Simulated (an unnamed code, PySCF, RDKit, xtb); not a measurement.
# CH2AlBCuI: from the formula to a structure, part 3 of 3

Given the formula CH2AlBCuI and nothing else, which arrangement of the atoms is the most stable in the gas at 298.15 K, and what are its properties?

xtb, the unnamed code and PySCF; isolated molecules. The steps go on from the part before.

### Step 12. c099ar at CCSD(T)/def2-SVP

input.yaml

```yaml
crystal:
  periodic: [false, false, false]
  atoms:
    - {symbol: C, position_ang: [1.228462, 1.996603, 1.431264]}
    - {symbol: Al, position_ang: [2.732286, 3.555886, 1.008339]}
    - {symbol: B, position_ang: [1.659856, 0.705558, 1.220856]}
    - {symbol: Cu, position_ang: [1.323593, 1.953645, -0.567897]}
    - {symbol: I, position_ang: [2.283202, 3.296390, -2.349473]}
    - {symbol: H, position_ang: [0.421901, 2.557314, 1.910099]}
    - {symbol: H, position_ang: [2.205269, -0.343377, 1.087237]}
basis:
  gaussian:
    orbitals: def2-SVP
correlation:
  method: ccsd_t
  frozen_orbitals: {B: 1, H: 0, Al: 5, C: 1, Cu: 5, I: 4}
```

Command:

```bash
$ dft run input.yaml --threads 2 --pin off --max-ram 4350MiB --events-out events.jsonl --progress --plain --runs-dir runs
```

Log, shortened:

```text
Warning: RAYON_NUM_THREADS=2 ignored (pool sized by the plan → 2); use --threads N
Functional definition: HF
  name "HF"
[...]
1234 factors; integrals over basis functions are off by at most 7.9e-4 eV
[...]
mean field -60977.20744880 eV, -2240.8710419078 hartree, gradient 2.4e-6 eV, S^2 0.000000; 2 other end points of the search recorded, 0 dependent functions left out; unrestricted orbitals would lower it
[...]
16 core orbitals not correlated, not the lowest: weight in the atoms' cores, before any rotation towards them, 1.000 or more for the frozen orbitals, at most 0.000 for the correlated occupied ones
reference -60977.20744880 eV, -2240.8710419078 hartree; 24, 24 occupied and 73, 73 virtual orbitals, 1234 factors
second order -21.92369625 eV of doubles, -0.00000000 eV of singles
cycle   1  -19.87626337 eV  change     2.0e0 eV  update   2.4e-1
[...]
cycle  14  -21.38229431 eV  change   -4.1e-5 eV  update   2.8e-5
perturbative correction -1.03849121 eV, -0.0381638481 hartree
Total energy: -60999.62823432 eV, -2241.6949905783 hartree
```

Run time: 29 s. Hardware: 2 threads of Arm Neoverse V1, shared host; peak memory 0.64 GiB.

For c099ar the log finds that unrestricted Hartree-Fock orbitals lie lower, a sign to watch the closed-shell reference there.

### Step 13. The ranking

Energies in kcal/mol from c560a; G adds the thermal terms to the CCSD(T)/def2-SVP + MP2/def2-TZVPP - MP2/def2-SVP energy.

```
 label                     SMILES     spin  PBE0-D3(BJ)/def2-SVP  HF/def2-SVP  MP2/def2-SVP  CCSD(T)/def2-SVP + MP2/def2-TZVPP - MP2/def2-SVP    G  share at equilibrium     T1
 c560a  [BH]1[C]2[AlH][I][Cu]12 ‡  singlet                   0.0          0.0           0.0                                               0.0  0.0                99.8 %  0.020
c099ar  [I][Cu]12[BH][CH]1[Al]2 ‡  singlet                   3.0          9.8           7.6                                               3.9  3.7                 0.2 %  0.023
 c396b        B=[CH][Al]([Cu])[I]  singlet                   7.6         -1.2          17.4                                               6.2  6.9               < 0.1 %  0.020
  c946  [Cu][Al]1([I])[BH][CH]1 ‡  singlet                   7.6          1.0          17.4                                               6.6  7.3               < 0.1 %  0.020
```

‡ marks the bonded skeleton alone, with all bonds drawn single: no Lewis structure was assigned that passes a check against the bond lengths.

Lowest found: c560a, `[BH]1[C]2[AlH][I][Cu]12` ‡, a singlet of point group Cs. Bond lengths: C1–Al2 1.846 Å, C1–B3 1.373 Å, C1–Cu4 1.983 Å, Al2–Cu4 2.606 Å, B3–Cu4 2.208 Å, Al2–I5 2.648 Å, Cu4–I5 2.624 Å, B3–H6 1.191 Å, Al2–H7 1.573 Å. Some angles: C1–Al2–Cu4 49.4°, C1–Al2–I5 109.3°, Cu4–Al2–I5 59.9°, Al2–C1–B3 165.7°, Al2–C1–Cu4 85.7°, B3–C1–Cu4 80.1°, C1–B3–Cu4 62.2°, C1–Cu4–Al2 45.0°, C1–Cu4–B3 37.7°, C1–Cu4–I5 105.8°.

```xyz
7

C     0.6816    1.8457    1.9056
Al    0.4484    1.8955    0.0747
B     0.6409    1.5443    3.2441
Cu   -0.5572    0.2974    1.8704
I    -1.2036   -0.0424   -0.6496
H     0.7173    1.4190    4.4260
H     0.9234    2.7254   -1.1744
```

‡ marks the bonded skeleton alone, with all bonds drawn single: no Lewis structure was assigned that passes a check against the bond lengths.

### Step 14. Density, orbitals and dipole (PBE0/def2-TZVPD)

input.yaml

```yaml
crystal:
  periodic: [false, false, false]
  atoms:
    - {symbol: C, position_ang: [0.681613, 1.845687, 1.905638]}
    - {symbol: Al, position_ang: [0.448403, 1.895525, 0.074653]}
    - {symbol: B, position_ang: [0.640947, 1.544268, 3.244133]}
    - {symbol: Cu, position_ang: [-0.557183, 0.297429, 1.870408]}
    - {symbol: I, position_ang: [-1.203608, -0.042436, -0.649620]}
    - {symbol: H, position_ang: [0.717303, 1.419001, 4.426029]}
    - {symbol: H, position_ang: [0.923437, 2.725415, -1.174372]}
basis:
  gaussian: {orbitals: def2-TZVPD}
hamiltonian: {xc: {name: PBE0}}
output: {forces: true, orbitals: {seedname: orbitals}}
```

Command:

```bash
$ dft run input.yaml --threads 2 --pin off --max-ram 4350MiB --events-out events.jsonl --progress --plain --runs-dir runs
```

Log, shortened:

```text
Warning: RAYON_NUM_THREADS=2 ignored (pool sized by the plan → 2); use --threads N
[... 2 set-up lines as earlier in the session ...]
[...]
1742 factors; their error is unknown
[...]
mean field -61074.77480527 eV, -2244.4565761245 hartree, gradient 3.2e-5 eV, S^2 0.000000; 0 other end points of the search recorded, 0 dependent functions left out
[...]
reference -61074.77484684 eV, -2244.4565776522 hartree; 40, 40 occupied and 202, 202 virtual orbitals, 1742 factors
[...]
Atom 2 at     0.640947     1.544268     3.244133 Å, force     0.054989     0.100587    -0.169078 eV/Å
Atom 3 at    -0.557183     0.297429     1.870408 Å, force    -0.051906    -0.059339    -0.030976 eV/Å
Atom 4 at    -1.203608    -0.042436    -0.649620 Å, force     0.030418     0.030286     0.042132 eV/Å
Atom 5 at     0.717303     1.419001     4.426029 Å, force    -0.017021     0.038101    -0.317751 eV/Å
Atom 6 at     0.923437     2.725415    -1.174372 Å, force     0.005288    -0.003180     0.052462 eV/Å
Dipole moment:    -0.212908    -0.253314    -0.074372 e Å
```

It took 15 s on 2 threads of Arm Neoverse V1, shared host; peak memory 0.9 GiB.

### Step 15. Frequencies after a tight-binding relaxation (GFN2-xTB)

start.xyz

```xyz
7
c560a
C      0.681613     1.845687     1.905638
Al     0.448403     1.895525     0.074653
B      0.640947     1.544268     3.244133
Cu    -0.557183     0.297429     1.870408
I     -1.203608    -0.042436    -0.649620
H      0.717303     1.419001     4.426029
H      0.923437     2.725415    -1.174372
```

Command:

```bash
$ xtb start.xyz --gfn 2 --ohess tight
```

Log, shortened:

```text
[...]
         ::                     SUMMARY                     ::
         :::::::::::::::::::::::::::::::::::::::::::::::::::::
         :: total energy             -13.163603711920 Eh    ::
         :: gradient norm              0.000153017934 Eh/a0 ::
         :: HOMO-LUMO gap              2.660418246633 eV    ::
         ::.................................................::
         :: SCC energy               -13.260757492035 Eh    ::
         :: -> isotropic ES            0.051764936834 Eh    ::
         :: -> anisotropic ES          0.006297674688 Eh    ::
         :: -> anisotropic XC         -0.043658707971 Eh    ::
         :: -> dispersion             -0.005899390249 Eh    ::
         :: repulsion energy           0.097153780115 Eh    ::
         :: add. restraining           0.000000000000 Eh    ::
         :: total charge              -0.000000000000 e     ::
         :::::::::::::::::::::::::::::::::::::::::::::::::::::
[...]
          | TOTAL ENERGY              -13.163603711891 Eh   |
          | TOTAL ENTHALPY            -13.131044587086 Eh   |
          | TOTAL FREE ENERGY         -13.174241609619 Eh   |
          | GRADIENT NORM               0.000153083062 Eh/α |
[...]
```

### Step 16. Electronic excitations (TD-CAM-B3LYP/def2-SVPD)

An in-house driver calls PySCF's response routines at TD-CAM-B3LYP/def2-SVPD; it has no typed input.

Log:

```text
coarse grid: 37128 points
cycle   1  E = -2240.3584599816  dE = -2.737e+01  |g| = 5.068e+00  |ddm| = 1.259e+01
cycle   2  E = -2228.7066835541  dE =  1.165e+01  |g| = 5.560e+00  |ddm| = 2.640e+01
cycle   3  E = -2211.1612783562  dE =  1.755e+01  |g| = 1.263e+01  |ddm| = 2.549e+01
cycle   4  E = -2183.5343962152  dE =  2.763e+01  |g| = 1.165e+01  |ddm| = 2.536e+01
cycle   5  E = -2185.3237542629  dE = -1.789e+00  |g| = 1.188e+01  |ddm| = 4.777e+00
cycle   6  E = -2187.9543251858  dE = -2.631e+00  |g| = 1.189e+01  |ddm| = 8.316e+00
cycle   7  E = -2218.6395187518  dE = -3.069e+01  |g| = 1.070e+01  |ddm| = 1.711e+01
cycle   8  E = -2216.8100195381  dE =  1.829e+00  |g| = 1.121e+01  |ddm| = 2.911e+00
cycle   9  E = -2205.9630205355  dE =  1.085e+01  |g| = 1.289e+01  |ddm| = 8.985e+00
cycle  10  E = -2238.3404244380  dE = -3.238e+01  |g| = 3.700e+00  |ddm| = 2.007e+01
cycle  11  E = -2195.0569138610  dE =  4.328e+01  |g| = 8.525e+00  |ddm| = 3.794e+01
cycle  12  E = -2244.3370351097  dE = -4.928e+01  |g| = 9.248e-01  |ddm| = 3.563e+01
cycle  13  E = -2243.9255550184  dE =  4.115e-01  |g| = 2.082e+00  |ddm| = 3.011e+00
cycle  14  E = -2244.5392149140  dE = -6.137e-01  |g| = 1.968e-01  |ddm| = 1.636e+00
cycle  15  E = -2244.5495781741  dE = -1.036e-02  |g| = 8.783e-02  |ddm| = 3.862e-01
cycle  16  E = -2244.5516596718  dE = -2.081e-03  |g| = 3.680e-02  |ddm| = 1.925e-01
cycle  17  E = -2244.5521398940  dE = -4.802e-04  |g| = 8.302e-03  |ddm| = 7.521e-02
cycle  18  E = -2244.5522020715  dE = -6.218e-05  |g| = 3.594e-03  |ddm| = 3.014e-02
cycle  19  E = -2244.5522173287  dE = -1.526e-05  |g| = 1.450e-03  |ddm| = 1.483e-02
cycle  20  E = -2244.5522197448  dE = -2.416e-06  |g| = 5.164e-04  |ddm| = 5.789e-03
final grid: 72136 points
cycle  21  E = -2244.5522094531  dE = -2.739e-07  |g| = 4.882e-04  |ddm| = 2.502e-03
cycle  22  E = -2244.5522094326  dE =  2.046e-08  |g| = 9.185e-04  |ddm| = 1.902e-03
cycle  23  E = -2244.5522095682  dE = -1.356e-07  |g| = 1.345e-04  |ddm| = 1.061e-03
cycle  24  E = -2244.5522095790  dE = -1.083e-08  |g| = 7.022e-05  |ddm| = 3.487e-04
cycle  25  E = -2244.5522095858  dE = -6.760e-09  |g| = 3.694e-05  |ddm| = 4.037e-04
cycle  26  E = -2244.5522095863  dE = -4.975e-10  |g| = 6.352e-06  |ddm| = 6.779e-05
converged SCF energy = -2244.5522095863

Static polarisability (au): isotropic 110.478, principal 78.983 109.821 142.630

Singlet excitations
state   eV       nm        f      main configurations
  1   3.2348    383.3   0.00775   H->L 0.89
  2   3.8139    325.1   0.00430   H-1->L 0.79
  3   4.1335    299.9   0.06106   H->L+1 0.81
  4   4.2667    290.6   0.00006   H-1->L+1 0.93
  5   4.3704    283.7   0.03789   H-2->L 0.66, H-7->L 0.12, H-4->L 0.09
  6   4.5216    274.2   0.00239   H-3->L 0.49, H-6->L 0.36
  7   4.5981    269.6   0.00321   H-4->L 0.77
  8   4.6941    264.1   0.00535   H->L+2 0.59, H->L+6 0.13, H-8->L 0.12

Triplet excitations (Tamm-Dancoff, eV): 2.9956 3.2166 3.3269
```

The roots found:

```
excited state  energy (eV)  strength
            1        3.235    0.0077
            2        3.814    0.0043
            3        4.133    0.0611
            4        4.267    0.0001
            5        4.370    0.0379
            6        4.522    0.0024
            7        4.598    0.0032
            8        4.694    0.0053
```

### Step 17. The cation at the same geometry (PBE0/def2-TZVPD)

Edit input.yaml of step 14 so:

```diff
@@ -12,3 +12,4 @@
   gaussian: {orbitals: def2-TZVPD}
+total_charge: 1
+magnetization: {spin_polarized: true, initial_magnetization: 1}
 hamiltonian: {xc: {name: PBE0}}
-output: {forces: true, orbitals: {seedname: orbitals}}
```

Command:

```bash
$ dft run input.yaml --threads 2 --pin off --max-ram 4350MiB --events-out events.jsonl --progress --plain --runs-dir runs
```

Log, shortened:

```text
Warning: RAYON_NUM_THREADS=2 ignored (pool sized by the plan → 2); use --threads N
[... 2 set-up lines as earlier in the session ...]
[...]
1742 factors; their error is unknown
[...]
mean field -61066.60636976 eV, -2244.1563916564 hartree, gradient 2.2e-5 eV, S^2 0.756168; 4 other end points of the search recorded, 0 dependent functions left out
reference -61066.60640873 eV, -2244.1563930882 hartree; 40, 39 occupied and 202, 203 virtual orbitals, 1742 factors
Total energy: -61066.60640873 eV, -2244.1563930882 hartree
```

It took 36 s on 2 threads of Arm Neoverse V1, shared host; peak memory 1.1 GiB.

Difference from the parent: 8.17 eV.

### Step 18. The anion at the same geometry (PBE0/def2-TZVPD)

input.yaml

```yaml
basis:
  gaussian: {orbitals: def2-TZVPD}
crystal:
  periodic: [false, false, false]
  atoms:
    - symbol: C
      position_ang: [0.681613, 1.845687, 1.905638]
    - symbol: Al
      position_ang: [0.448403, 1.895525, 0.074653]
    - symbol: B
      position_ang: [0.640947, 1.544268, 3.244133]
    - symbol: Cu
      position_ang: [-0.557183, 0.297429, 1.870408]
    - symbol: I
      position_ang: [-1.203608, -0.042436, -0.649620]
    - symbol: H
      position_ang: [0.717303, 1.419001, 4.426029]
    - symbol: H
      position_ang: [0.923437, 2.725415, -1.174372]
total_charge: -1
magnetization: {spin_polarized: true, initial_magnetization: 1}
hamiltonian: {xc: {name: PBE0}}
scf: {lower_state_search: "off"}
```

Command:

```bash
$ dft run input.yaml --threads 2 --pin off --max-ram 4350MiB --events-out events.jsonl --progress --plain --runs-dir runs
```

Log, shortened:

```text
Warning: RAYON_NUM_THREADS=2 ignored (pool sized by the plan → 2); use --threads N
[... 2 set-up lines as earlier in the session ...]
[...]
1742 factors; their error is unknown
[...]
mean field -61075.19715302 eV, -2244.4720971182 hartree, gradient 2.1e-6 eV, S^2 0.753844; 0 other end points of the search recorded, 0 dependent functions left out
reference -61075.19720147 eV, -2244.4720988985 hartree; 41, 40 occupied and 201, 202 virtual orbitals, 1742 factors
Total energy: -61075.19720147 eV, -2244.4720988985 hartree
Checks for a lower state left out: stability, starts, cluster_reference, orbital_swaps, neighbouring_geometries, increment
```

Wall time 32 s (2 threads of Arm Neoverse V1, shared host); peak memory 1.2 GiB.

Parent less the species with the added electron: 0.42 eV.

### Step 19. The triplet at the same geometry (PBE0/def2-TZVPD)

Edit input.yaml of step 18 so:

```diff
@@ -1,3 +1 @@
-basis:
-  gaussian: {orbitals: def2-TZVPD}
 crystal:
@@ -19,5 +17,5 @@
       position_ang: [0.923437, 2.725415, -1.174372]
-total_charge: -1
-magnetization: {spin_polarized: true, initial_magnetization: 1}
-hamiltonian: {xc: {name: PBE0}}
-scf: {lower_state_search: "off"}
+basis:
+  gaussian: {orbitals: def2-TZVPD}
+magnetization: {spin_polarized: true, initial_magnetization: 2}
+hamiltonian: {xc: pbe0}
```

Command:

```bash
$ dft run input.yaml --threads 2 --pin off --max-ram 4350MiB --events-out events.jsonl --progress --plain --runs-dir runs
```

Log, shortened:

```text
Warning: RAYON_NUM_THREADS=2 ignored (pool sized by the plan → 2); use --threads N
[... 2 set-up lines as earlier in the session ...]
[...]
1742 factors; their error is unknown
[...]
mean field -61071.84639889 eV, -2244.3489591749 hartree, gradient 4.9e-6 eV, S^2 2.010277; 7 other end points of the search recorded, 0 dependent functions left out
reference -61071.84644410 eV, -2244.3489608365 hartree; 41, 39 occupied and 201, 203 virtual orbitals, 1742 factors
Total energy: -61071.84644410 eV, -2244.3489608365 hartree
```

It took 1.7 min on 2 threads of Arm Neoverse V1, shared host; peak memory 1.8 GiB.

It lies 2.93 eV above the singlet.

### Step 20. Summary of results

What follows sums up all 3 parts.

| quantity | value |
| --- | --- |
| lowest structure found | [BH]1[C]2[AlH][I][Cu]12 ‡, singlet, Cs |
| next finalist | [I][Cu]12[BH][CH]1[Al]2 ‡, singlet, 3.7 kcal/mol higher in G |
| share at equilibrium, among the finalists | 99.8 % |
| funnel | 36 starts, 23 minima at GFN2-xTB, 10 screening runs, 5 rescued, 6 relaxed, 4 ranked |
| harmonic wavenumbers, lowest and highest (PBE0-D3(BJ)/def2-SVP) | 73 and 2791 cm⁻¹ |
| rotational constants, same geometry | 0.1179, 0.03259, 0.02553 cm⁻¹ |
| dipole moment (PBE0/def2-TZVPD) | 1.63 D |
| HOMO energy (PBE0/def2-TZVPD) | -6.47 eV |
| LUMO energy (PBE0/def2-TZVPD) | -1.78 eV |
| HOMO–LUMO gap (PBE0/def2-TZVPD) | 4.69 eV |
| lowest excitation (TD-CAM-B3LYP/def2-SVPD) | 3.23 eV (f = 0.008) |
| strongest of the states computed, same level | 4.13 eV (f = 0.061) |
| lowest triplet excitation, same level, Tamm-Dancoff | 3.00 eV |
| vertical ionisation energy | 8.17 eV |
| vertical electron affinity | 0.42 eV |
| vertical triplet less singlet | +2.93 eV |

`[BH]1[C]2[AlH][I][Cu]12` ‡ comes out lowest. Among the finalists first place is clear (3.7 kcal/mol); structures outside the list aren't covered. PBE0-D3(BJ)/def2-SVP and MP2/def2-SVP already put its bonding pattern lowest among the structures in one piece; HF/def2-SVP favours the singlet B=[CH][Al]([Cu])[I]. A large T1 diagnostic among the finalists warns that one reference determinant may not suffice. It concerns: the winner; the finalist [I][Cu]12[BH][CH]1[Al]2 ‡ (singlet); the finalist [Cu][Al]1([I])[BH][CH]1 ‡ (singlet). Spin-orbit coupling, which matters for elements this heavy, is left out. Lowest found is not proven lowest: the search is finite, and each finalist counts with one conformer. Patterns outside the rules of the enumeration were met only by chance.

‡ marks the bonded skeleton alone, with all bonds drawn single: no Lewis structure was assigned that passes a check against the bond lengths.
